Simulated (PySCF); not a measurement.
# C₃H₁₂GaN: runs on many settings, part 2 of 2

PySCF 2.14.0. Atoms count from 0. The steps go on from the part before.

## 5. Shielding tensors: KT3/pcSseg-1

What the job is given:

```
{"job": {"kind": "nmr", "xc": "KT3", "basis": "pcSseg-1", "pop": false, "scf": {"aux": "def2-universal-jkfit"}}, "charge": 0, "multiplicity": 1}
C     -0.537121    -0.801039     1.166359
N     -0.142519    -0.057305    -0.023368
C     -0.114541    -0.941247    -1.181866
C     -1.067084     1.044994    -0.256007
Ga     1.761821     0.717963     0.275951
H     -1.538281    -1.232538     1.058834
H     -0.520683    -0.130416     2.027635
H      0.185877    -1.599642     1.343042
H      0.215708    -0.374622    -2.054607
H     -1.100029    -1.376402    -1.380886
H      0.606371    -1.740972    -1.002027
H     -2.089172     0.686452    -0.419543
H     -1.050120     1.712868     0.607205
H     -0.736249     1.609673    -1.129689
H      1.536375     1.606722     1.507971
H      2.578329    -0.562489     0.503394
H      2.004318     1.450031    -1.052307
```

With the program's defaults for keys left out, this is: GIAO KT3/pcSseg-1 NMR shielding, non-relativistic, gas phase.

Output:

```text
final grid: 122376 points
cycle   1  E = -2111.2204039166  dE = -3.889e-01  |g| = 6.617e-01  |ddm| = 3.462e+00
cycle   2  E = -2111.1976890434  dE =  2.271e-02  |g| = 7.874e-01  |ddm| = 9.484e-01
cycle   3  E = -2111.2803026151  dE = -8.261e-02  |g| = 1.076e-01  |ddm| = 5.313e-01
cycle   4  E = -2111.2820930871  dE = -1.790e-03  |g| = 3.562e-02  |ddm| = 1.306e-01
cycle   5  E = -2111.2823372709  dE = -2.442e-04  |g| = 1.277e-02  |ddm| = 3.276e-02
cycle   6  E = -2111.2823698377  dE = -3.257e-05  |g| = 2.825e-03  |ddm| = 1.170e-02
cycle   7  E = -2111.2823716839  dE = -1.846e-06  |g| = 7.385e-04  |ddm| = 3.530e-03
cycle   8  E = -2111.2823718165  dE = -1.326e-07  |g| = 1.124e-04  |ddm| = 7.506e-04
cycle   9  E = -2111.2823718197  dE = -3.172e-09  |g| = 2.021e-05  |ddm| = 1.425e-04
cycle  10  E = -2111.2823718199  dE = -1.528e-10  |g| = 3.028e-06  |ddm| = 2.941e-05
converged SCF energy = -2111.2823718199

GIAO shielding tensors (ppm)
atom      isotropic    diamagn.    paramagn.     s11        s22        s33       span
  0 C      135.307     249.256    -113.949    109.425    113.912    182.583     73.158
  1 N      216.919     320.022    -103.103    200.188    225.216    225.351     25.163
  2 C      135.307     249.248    -113.941    109.400    113.942    182.579     73.179
  3 C      135.331     249.243    -113.912    109.440    113.929    182.624     73.183
  4 Ga    1436.248    2644.504   -1208.256   1370.765   1371.088   1566.890    196.125
  5 H       29.800      31.153      -1.353     26.444     26.934     36.022      9.578
  6 H       28.775      31.346      -2.570     24.488     27.214     34.624     10.136
  7 H       28.775      31.349      -2.574     24.483     27.219     34.622     10.139
  8 H       28.777      31.342      -2.565     24.488     27.212     34.631     10.142
  9 H       29.799      31.149      -1.350     26.446     26.935     36.016      9.570
 10 H       28.781      31.346      -2.566     24.494     27.211     34.637     10.143
 11 H       29.802      31.152      -1.349     26.447     26.936     36.023      9.575
 12 H       28.781      31.347      -2.567     24.491     27.217     34.634     10.143
 13 H       28.780      31.345      -2.565     24.494     27.210     34.636     10.141
 14 H       27.884      31.279      -3.395     21.050     24.994     37.608     16.558
 15 H       27.885      31.280      -3.395     21.050     24.991     37.615     16.566
 16 H       27.882      31.275      -3.393     21.049     24.985     37.613     16.564
```

Run time: 27 s. Hardware: 1 thread of Arm Neoverse V1, shared host; peak memory 0.77 GiB.

Key values: σ C0 135.3, N1 216.9, Ga4 1436, H14 27.88, H5 29.12 ppm (means over like atoms).

## 6. Excited states and response: B3LYP/def2-SVPD

Settings changed since step 5:

```diff
@@ -1,2 +1,2 @@
-{"job": {"kind": "nmr", "xc": "KT3", "basis": "pcSseg-1", "pop": false, "scf": {"aux": "def2-universal-jkfit"}}, "charge": 0, "multiplicity": 1}
+{"job": {"kind": "uv", "xc": "B3LYP", "basis": "def2-SVPD", "nstates": 3, "ntriplets": 2, "tda": true, "scf": {"max_cycle": 52}}, "charge": -1, "multiplicity": 1}
 C     -0.537121    -0.801039     1.166359
```

Method: B3LYP/def2-SVPD.

Output:

```text
RuntimeError: Electron number 69 and spin 0 are not consistent
Note mol.spin = 2S = Nalpha - Nbeta, not 2S+1
```

Hardware: 1 thread of Arm Neoverse V1, shared host.

**What went wrong.** Charge and multiplicity don't fit the number of electrons: an even count needs an odd multiplicity, and the reverse. Cure: mend the charge or the multiplicity.

## 7. Comparing the runs: NMR shifts

Isotropic shieldings (ppm), means over like atoms, with basis size and wall time:

```tsv
run	C0	H14	H5	N1	Ga4	functions	time
B97-D/pcSseg-1 in chloroform	131.7	28.05	29.09	213.4	1403	169	13 s
KT3/pcSseg-1	135.3	27.88	29.12	216.9	1436	169	27 s
```

## 8. Results

The summary covers parts 1 to 2.

```
                                                                            quantity                                            value
¹³C shifts against TMS (B97-D/pcSseg-1, chloroform, means over atoms taken as alike)                                         50.7 ppm
 ¹H shifts against TMS (B97-D/pcSseg-1, chloroform, means over atoms taken as alike)                                   3.79, 2.75 ppm
                                    shieldings of N, Ga (B97-D/pcSseg-1, chloroform)                         N1 213.4, Ga4 1403.1 ppm
                                       largest coupling of the table (HSE06/pcseg-1)                          ¹J(C,H) C0–H5, 143.2 Hz
                                                       range of the shielding of Ga4                                 1403 to 1436 ppm
                                                       property runs in this session  5, of which 2 failed and 0 gave unsound results
```

Single values in the summary come from the first run of each kind that ended normally (B97-D/pcSseg-1; HSE06/pcseg-1), which need not be the best level. At B97-D/pcSseg-1: The widest tensor belongs to Ga4: span 191 ppm, with a paramagnetic part of -1239 ppm. Of the pairs tabulated at HSE06/pcseg-1, C0–H5 (mean over like pairs) couples most strongly (143.2 Hz; Fermi contact 141.9 Hz). Across the 2 runs the shielding of Ga4 moves most, between 1403 (B97-D/pcSseg-1 in chloroform) and 1436 ppm (KT3/pcSseg-1). Spin-orbit coupling is left out, which matters for shieldings and couplings at and beside the heavy atoms. Couplings from bases without tight functions are rough.
